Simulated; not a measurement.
Born–Oppenheimer molecular dynamics of a periodic cell of 23 atoms, H15Br4N4 (host H4BrN, host structure P-43m, one H atom removed). It starts from an unrelaxed structure (largest force component 0.66 eV/Å).

The calculation used DFT PBE-D3(BJ), scalar-relativistic, plane waves, PAW. Settings: cutoff 420 eV, k mesh 2x2x2, fermi-dirac smearing 0.05 eV, no spin polarisation.

- ensemble: NVT, Nosé–Hoover chain
- time step: 0.5 fs
- steps asked: 200
- set temperature: 900 K
- thermostat: time constant 5 fs, chain length 1
- seed: 847172

First frame:

```xyz
23
Lattice="-4.0800 4.0800 4.0800 4.0800 -4.0800 4.0800 4.0800 4.0800 -4.0800" Properties=species:S:1:pos:R:3
H 0.604 0.604 0.604
H 0.604 3.476 3.476
H 3.476 0.604 3.476
Br 2.040 2.040 2.040
N 0.000 0.000 0.000
H 0.604 0.604 4.684
H 0.604 3.476 -0.604
H 3.476 3.476 -3.476
H 3.476 0.604 -0.604
Br 2.040 2.040 -2.040
N 0.000 0.000 4.080
H 0.604 4.684 0.604
H 0.604 -0.604 3.476
H 3.476 -0.604 0.604
H 3.476 -3.476 3.476
Br 2.040 -2.040 2.040
N 0.000 4.080 0.000
H 4.684 0.604 0.604
H -3.476 3.476 3.476
H -0.604 3.476 0.604
H -0.604 0.604 3.476
Br -2.040 2.040 2.040
N 4.080 0.000 0.000
```

Q: What does the run give?

A: The run went to its last step.

* steps done: 200
* time covered: 100 fs
* mean temperature over the second half: 908 K
* spread of the potential energy over the second half: 14.4 meV per atom
* mean potential energy of the second half above the start: 92.1 meV per atom

The conserved energy stayed within 1.1 meV per atom of its start (net change 0.49 meV per atom), so the integration is sound. A run of 0.1 ps of so small a system gives no equilibrium averages. Limits of this set-up: coarse k mesh, odd electron count without spin.

Q: What happens to the structure?

A: Mean squared displacements from the first frame to the last, about the centre of mass: H 2.15 Å², Br 0.34 Å², N 0.34 Å². Another seed would give other details.

Q: How do temperature and energy run in time?

A: 
| time (fs) | T (K) | potential energy less start (eV) | conserved less start (meV/atom) |
| --- | --- | --- | --- |
| 0.0 | 900 | 0.000 | 0.00 |
| 8.0 | 841 | 1.219 | 0.75 |
| 16.0 | 980 | 1.546 | 0.46 |
| 24.0 | 632 | 1.770 | 0.55 |
| 32.0 | 1150 | 1.443 | 0.23 |
| 40.0 | 1116 | 1.783 | 0.58 |
| 48.0 | 635 | 1.759 | 0.45 |
| 56.0 | 864 | 2.040 | 0.42 |
| 64.0 | 1169 | 2.782 | 1.10 |
| 72.0 | 782 | 2.091 | 0.38 |
| 80.0 | 744 | 2.089 | 0.48 |
| 88.0 | 1349 | 1.805 | 0.33 |
| 96.0 | 807 | 1.669 | 0.41 |

Time of the run: 11 min on 1 thread of Arm Neoverse V2, with other jobs on the host, peak memory 0.56 GiB.
